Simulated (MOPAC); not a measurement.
# A workflow on CH4ClGaSi (SMILES [Cl][Ga]1[CH2][SiH2]1), part 2 of 3

MOPAC 23.2.5.

### Step 4. The charge distribution at PM6 (COSMO water) (run 3)

ch4clgasi.mop

```
PM6 ENPART EPS=78.4 1SCF BONDS SINGLET AUX(PRECISION=6) THREADS=1
CH4ClGaSi properties

Cl    -0.996921 +1    -0.524887 +1     2.806411 +1
Ga    -0.198470 +1    -0.746939 +1     0.790066 +1
C      0.355862 +1     1.005339 +1    -0.130352 +1
Si     0.470766 +1    -0.583757 +1    -1.018103 +1
H     -0.397094 +1     1.785248 +1    -0.315838 +1
H      1.223740 +1     1.562849 +1     0.256989 +1
H      1.802030 +1    -1.157016 +1    -1.338420 +1
H     -0.487765 +1    -0.889429 +1    -2.110695 +1
```

The run is started by

```
$ mopac ch4clgasi.mop
```

ch4clgasi.out:

```text
MOPAC v23.2.5
PM6 CALCULATION RESULTS

 *  PM6        - The PM6 Hamiltonian to be used
 *  SINGLET    - SPIN STATE DEFINED AS A SINGLET
 *  EPS=78.4   - USE COSMO IMPLICIT SOLVATION MODEL
 *  1SCF       - DO 1 SCF AND THEN STOP
 *  THREADS=1  - MULTI-THREADING NOT USED
 *  AUX        - OUTPUT AUXILIARY INFORMATION
 *  ENPART     - ENERGY TO BE PARTITIONED INTO COMPONENTS
 *  BONDS      - FINAL BOND-ORDER MATRIX TO BE PRINTED
PM6 ENPART EPS=78.4 1SCF BONDS SINGLET AUX(PRECISION=6) THREADS=1
 CH4ClGaSi properties

   ATOM   CHEMICAL          X               Y               Z
  NUMBER   SYMBOL      (ANGSTROMS)     (ANGSTROMS)     (ANGSTROMS)

     1      Cl         -0.99692100  *  -0.52488700  *   2.80641100  *
     2      Ga         -0.19847000  *  -0.74693900  *   0.79006600  *
     3       C          0.35586200  *   1.00533900  *  -0.13035200  *
     4      Si          0.47076600  *  -0.58375700  *  -1.01810300  *
     5       H         -0.39709400  *   1.78524800  *  -0.31583800  *
     6       H          1.22374000  *   1.56284900  *   0.25698900  *
     7       H          1.80203000  *  -1.15701600  *  -1.33842000  *
     8       H         -0.48776500  *  -0.88942900  *  -2.11069500  *

          CARTESIAN COORDINATES

    NO.       ATOM           X           Y           Z

     1        Cl         -0.9969     -0.5249      2.8064
     2        Ga         -0.1985     -0.7469      0.7901
     3         C          0.3559      1.0053     -0.1304
     4        Si          0.4708     -0.5838     -1.0181
     5         H         -0.3971      1.7852     -0.3158
     6         H          1.2237      1.5628      0.2570
     7         H          1.8020     -1.1570     -1.3384
     8         H         -0.4878     -0.8894     -2.1107

           Empirical Formula: C H4 Cl Ga Si  =     8 atoms

      MOLECULAR POINT GROUP   :   Cs

 SINGLET STATE CALCULATION

      RHF CALCULATION, NO. OF DOUBLY OCCUPIED LEVELS = 11

 -------------------------------------------------------------------------------
 PM6 ENPART EPS=78.4 1SCF BONDS SINGLET AUX(PRECISION=6) THREADS=1
 CH4ClGaSi properties

     1SCF WAS SPECIFIED, SO BFGS WAS NOT USED
     SCF FIELD WAS ACHIEVED

                              PM6 CALCULATION

          FINAL HEAT OF FORMATION =        -73.66218 KCAL/MOL =    -308.20257 KJ/MOL
          VAN DER WAALS AREA      =        134.79 SQUARE ANGSTROMS

          DIELECTRIC ENERGY       =         -0.30761 EV
          COSMO AREA              =        134.79 SQUARE ANGSTROMS
          COSMO VOLUME            =        126.85 CUBIC ANGSTROMS

          IONIZATION POTENTIAL    =          9.219655 EV
          HOMO LUMO ENERGIES (EV) =         -9.220 -1.118
          NO. OF FILLED LEVELS    =         11
          MOLECULAR WEIGHT        =        149.3161         POINT GROUP:  Cs

          MOLECULAR DIMENSIONS (Angstroms)

            Atom       Atom       Distance
            H     7   Cl     1     5.04116
            H     8    H     6     3.58449
           Cl     1    H     5     2.83932

          SCF CALCULATIONS        =          2

          WALL-CLOCK TIME         =      0.008 SECONDS
          COMPUTATION TIME        =      0.007 SECONDS

   ATOM   CHEMICAL          X               Y               Z
  NUMBER   SYMBOL      (ANGSTROMS)     (ANGSTROMS)     (ANGSTROMS)

     1      Cl         -0.99692100  *  -0.52488700  *   2.80641100  *
     2      Ga         -0.19847000  *  -0.74693900  *   0.79006600  *
     3       C          0.35586200  *   1.00533900  *  -0.13035200  *
     4      Si          0.47076600  *  -0.58375700  *  -1.01810300  *
     5       H         -0.39709400  *   1.78524800  *  -0.31583800  *
     6       H          1.22374000  *   1.56284900  *   0.25698900  *
     7       H          1.80203000  *  -1.15701600  *  -1.33842000  *
     8       H         -0.48776500  *  -0.88942900  *  -2.11069500  *

                             CARTESIAN COORDINATES

   1   Cl       -0.996921000    -0.524887000     2.806411000
   2   Ga       -0.198470000    -0.746939000     0.790066000
   3    C        0.355862000     1.005339000    -0.130352000
   4   Si        0.470766000    -0.583757000    -1.018103000
   5    H       -0.397094000     1.785248000    -0.315838000
   6    H        1.223740000     1.562849000     0.256989000
   7    H        1.802030000    -1.157016000    -1.338420000
   8    H       -0.487765000    -0.889429000    -2.110695000

           Empirical Formula: C H4 Cl Ga Si  =     8 atoms

      MOLECULAR POINT GROUP   :   Cs

                  EIGENVALUES
 -26.56937 -24.83554 -18.86455 -16.44142 -13.75069 -12.64593 -11.84985 -11.73749
 -11.32270 -10.78674  -9.21966  -1.11818  -0.27431   0.29408   0.74453   1.55440
   1.66652   1.73444   2.11713   3.03366   3.95420   4.54837   4.66118   6.05201
   6.98829  90.94502  91.01205  91.10162  91.51623  91.52186

              NET ATOMIC CHARGES AND DIPOLE CONTRIBUTIONS

  ATOM NO.   TYPE          CHARGE      No. of ELECS.   s-Pop       p-Pop       d-Pop
    1         Cl          -0.332605        7.3326     1.99362     5.33706     0.00193
    2         Ga           0.131826        2.8682     1.35856     1.50961
    3          C          -0.824073        4.8241     1.10134     3.72273
    4         Si           0.531904        3.4681     1.13386     1.71183     0.62241
    5          H           0.216973        0.7830     0.78303
    6          H           0.218045        0.7820     0.78195
    7          H           0.027111        0.9729     0.97289
    8          H           0.030818        0.9692     0.96918
 DIPOLE           X         Y         Z       TOTAL
 POINT-CHG.     2.291    -1.890    -6.615     7.251
 HYBRID        -0.366     1.861     1.742     2.575
 SUM            1.926    -0.029    -4.873     5.239

          ATOMIC ORBITAL ELECTRON POPULATIONS

     Atom    s        px        py        pz      x^2-y^2     xz        z^2       yz        xy
    1 Cl   1.99362   1.85749   1.97205   1.50752   0.00003   0.00056   0.00093   0.00035   0.00006
    2 Ga   1.35856   0.19174   0.80016   0.51771
    3  C   1.10134   1.21491   1.17254   1.33529
    4 Si   1.13386   0.70466   0.45547   0.55170   0.13077   0.13758   0.10351   0.14003   0.11051
    5  H   0.78303
    6  H   0.78195
    7  H   0.97289
    8  H   0.96918

          BONDING CONTRIBUTION OF EACH M.O.

  0.1089  1.9767  1.7756  1.6297  2.0005  1.7472  0.4576  0.4921  1.9164  1.6149
  1.7120 -0.4019 -1.5422 -0.5150 -0.1725 -0.0837 -0.9977 -1.7311 -0.2598 -1.1508
 -1.5220 -1.7780 -1.5587 -1.8611 -1.8507 -0.0050 -0.0002 -0.0012 -0.0000 -0.0001

            (VALENCIES)   BOND ORDERS

     1 Cl     (1.011)     2 Ga 0.914     4 Si 0.045     3  C 0.034

     2 Ga     (2.764)     4 Si 0.938     1 Cl 0.914     3  C 0.852     8  H 0.020     7  H 0.017     6  H 0.011
                          5  H 0.011

     3  C     (3.786)     4 Si 1.047     5  H 0.910     6  H 0.908     2 Ga 0.852     1 Cl 0.034     8  H 0.017
                          7  H 0.017

     4 Si     (3.967)     3  C 1.047     7  H 0.947     8  H 0.944     2 Ga 0.938     1 Cl 0.045     6  H 0.024
                          5  H 0.023

     5  H     (0.953)     3  C 0.910     4 Si 0.023     2 Ga 0.011

     6  H     (0.952)     3  C 0.908     4 Si 0.024     2 Ga 0.011

     7  H     (0.999)     4 Si 0.947     2 Ga 0.017     3  C 0.017

     8  H     (0.999)     4 Si 0.944     2 Ga 0.020     3  C 0.017

            For more detail of energy partitioning, add keyword 'LARGE'

                    Total contribution from hydrogen bonds:         0.000 disp.:    0.000 Tot:     0.000 kcal/mol

***  SUMMARY OF ENERGY PARTITION  ***
 ---------------------------------------
     ONE-CENTER TERMS

 ELECTRON-NUCLEAR  (ONE-ELECTRON)         -811.2094 EV
 ELECTRON-ELECTRON (TWO-ELECTRON)          328.7294 EV

 TOTAL OF ONE-CENTER TERMS                -482.4800 EV
 ---------------------------------------
     TWO-CENTER TERMS

 RESONANCE ENERGY                          -76.2682 EV
 EXCHANGE ENERGY                           -32.4610 EV

 EXCHANGE + RESONANCE ENERGY:             -108.7293 EV

 ELECTRON-ELECTRON REPULSION               868.8320 EV
 ELECTRON-NUCLEAR ATTRACTION             -1777.3430 EV
 NUCLEAR-NUCLEAR REPULSION                 932.8786 EV

 TOTAL ELECTROSTATIC INTERACTION            24.3676 EV

 GRAND TOTAL OF TWO-CENTER TERMS           -84.3617 EV
 ---------------------------------------
 ETOT (EONE + ETWO)                       -566.8417 EV

 *                    *
 * JOB ENDED NORMALLY *
 *                    *

 TOTAL JOB TIME:             0.01 SECONDS

 == MOPAC DONE ==
```

It took 0.04 s on 1 thread of Intel Xeon 6975P-C (Granite Rapids), shared host.

Atomic charges (e):

| atom | program's own |
| --- | --- |
| Cl1 | -0.333 |
| Ga2 | +0.132 |
| C3 | -0.824 |
| Si4 | +0.532 |
| H5 | +0.217 |
| H6 | +0.218 |
| H7 | +0.027 |
| H8 | +0.031 |

### Step 5. The triplet: a single-point energy at PM6 (COSMO water) (run 4)

job.mop

```
PM6 UHF TRIPLET 1SCF EPS=78.4 DISP AUX(PRECISION=9) THREADS=1
energy of CH4ClGaSi

Cl -0.996921 1 -0.524887 1 2.806411 1
Ga -0.198470 1 -0.746939 1 0.790066 1
C 0.355862 1 1.005339 1 -0.130352 1
Si 0.470766 1 -0.583757 1 -1.018103 1
H -0.397094 1 1.785248 1 -0.315838 1
H 1.223740 1 1.562849 1 0.256989 1
H 1.802030 1 -1.157016 1 -1.338420 1
H -0.487765 1 -0.889429 1 -2.110695 1
```

The run is started by

```
$ mopac job.mop
```

job.out (excerpt; [...] marks lines left out):

```text
MOPAC v23.2.5
PM6 CALCULATION RESULTS
[...]
           Empirical Formula: C H4 Cl Ga Si  =     8 atoms
      MOLECULAR POINT GROUP   :   Cs
[...]
     SCF FIELD WAS ACHIEVED
[...]
                              SUM =        -30.88884 KCAL/MOL = FINAL HEAT OF FORMATION
          VAN DER WAALS AREA      =        134.79 SQUARE ANGSTROMS
          TOTAL ENERGY            =       -565.29443 EV
          ELECTRONIC ENERGY       =       -392.18967 EV
          CORE-CORE REPULSION     =       -173.10477 EV
          DIELECTRIC ENERGY       =         -0.52549 EV
          COSMO AREA              =        134.79 SQUARE ANGSTROMS
          COSMO VOLUME            =        126.85 CUBIC ANGSTROMS
          IONIZATION POTENTIAL    =          7.315673 EV
          ALPHA SOMO LUMO (EV)    =         -7.316 -0.319
          BETA  SOMO LUMO (EV)    =        -10.554 -2.959
[...]
 DIPOLE           X         Y         Z       TOTAL
 POINT-CHG.     3.344     1.138    -8.587     9.285
 HYBRID        -0.498     1.554     1.866     2.479
 SUM            2.846     2.692    -6.721     7.779
[...]
                    (S**2)  =    2.010541
[...]
 * JOB ENDED NORMALLY *
[...]
```

Wall time 0.04 s (1 thread of Intel Xeon 6975P-C (Granite Rapids), shared host).

(Part 2 of 3 ends here.)
